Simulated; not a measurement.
Write a Python script for the program's Python interface that makes energies of removing a hydrogen of C2H5NOSi, SMILES N#CCO[SiH3]. Settings (for the species named): CAM-B3LYP, 6-31G basis, multiplicity 1.

```yaml
atoms:
  - { symbol: N, position_ang: [3.3468, -0.3580, -0.5889] }
  - { symbol: C, position_ang: [2.2037, -0.4406, -0.3994] }
  - { symbol: C, position_ang: [0.7556, -0.5834, -0.1614] }
  - { symbol: O, position_ang: [0.1505, 0.6966, 0.0139] }
  - { symbol: Si, position_ang: [-1.4856, 0.7495, 0.2949] }
  - { symbol: H, position_ang: [0.3050, -1.0987, -1.0196] }
  - { symbol: H, position_ang: [0.6032, -1.1981, 0.7352] }
  - { symbol: H, position_ang: [-2.1775, 0.1062, -0.8465] }
  - { symbol: H, position_ang: [-1.9267, 2.1544, 0.4494] }
  - { symbol: H, position_ang: [-1.7750, -0.0279, 1.5225] }
```

The script, `c2h5nosi.py`:
```python
"""X-H bond energies of C2H5NOSi without relaxation."""

import dft as az
from ase import Atoms


def energy_of(molecule, charge=0, unpaired=0):
    calc = (
        molecule.calculation()
        .basis(gaussian="6-31G")
        .functional("CAM-B3LYP")
    )
    if charge:
        calc = calc.charge(charge)
    if unpaired:
        calc = calc.spin("collinear", total=unpaired)
    report = calc.run().report
    if report["published_state_doubts"]:
        print("  doubts:", report["published_state_doubts"])
    return report["free_energy_ev"]

def without(molecule, index):
    rest = az.Crystal.molecule()
    for i, site in enumerate(molecule.cartesian_sites):
        if i != index:
            rest = rest.atom(site.symbol, site.position_ang)
    return rest


def main() -> None:
    atoms = Atoms(["N", "C", "C", "O", "Si", "H", "H", "H", "H", "H"], positions=[
        [3.3468, -0.358, -0.5889],
        [2.2037, -0.4406, -0.3994],
        [0.7556, -0.5834, -0.1614],
        [0.1505, 0.6966, 0.0139],
        [-1.4856, 0.7495, 0.2949],
        [0.305, -1.0987, -1.0196],
        [0.6032, -1.1981, 0.7352],
        [-2.1775, 0.1062, -0.8465],
        [-1.9267, 2.1544, 0.4494],
        [-1.775, -0.0279, 1.5225],
    ])
    mol = az.Crystal.molecule_from_ase(atoms)

    whole = energy_of(mol, 0)
    hydrogen = energy_of(az.Crystal.molecule().atom("H", (0, 0, 0)), 0, 1)
    print(f"E(molecule) = {whole:.5f} eV, E(H) = {hydrogen:.5f} eV")
    for index in [6, 9]:
        radical = energy_of(without(mol, index), 0, 1)
        print(f"H{index}: homolysis {23.060548 * (radical + hydrogen - whole):.1f} kcal/mol")


if __name__ == "__main__":
    main()
```

Output of `python c2h5nosi.py`:
```text
E(molecule) = -13563.34437 eV, E(H) = -13.51936 eV
H6: homolysis 102.9 kcal/mol
H9: homolysis 89.8 kcal/mol
```

Notes:
- The settings weren't tested for convergence.
- The geometry is a force-field or estimated start, not a minimum of this method, and the basis set is short of its limit. All parts are taken at fixed geometry, without zero-point energy.
- It ran for 12 s on 1 thread of Arm Neoverse V1, with other jobs on the host, peak memory 0.26 GiB.
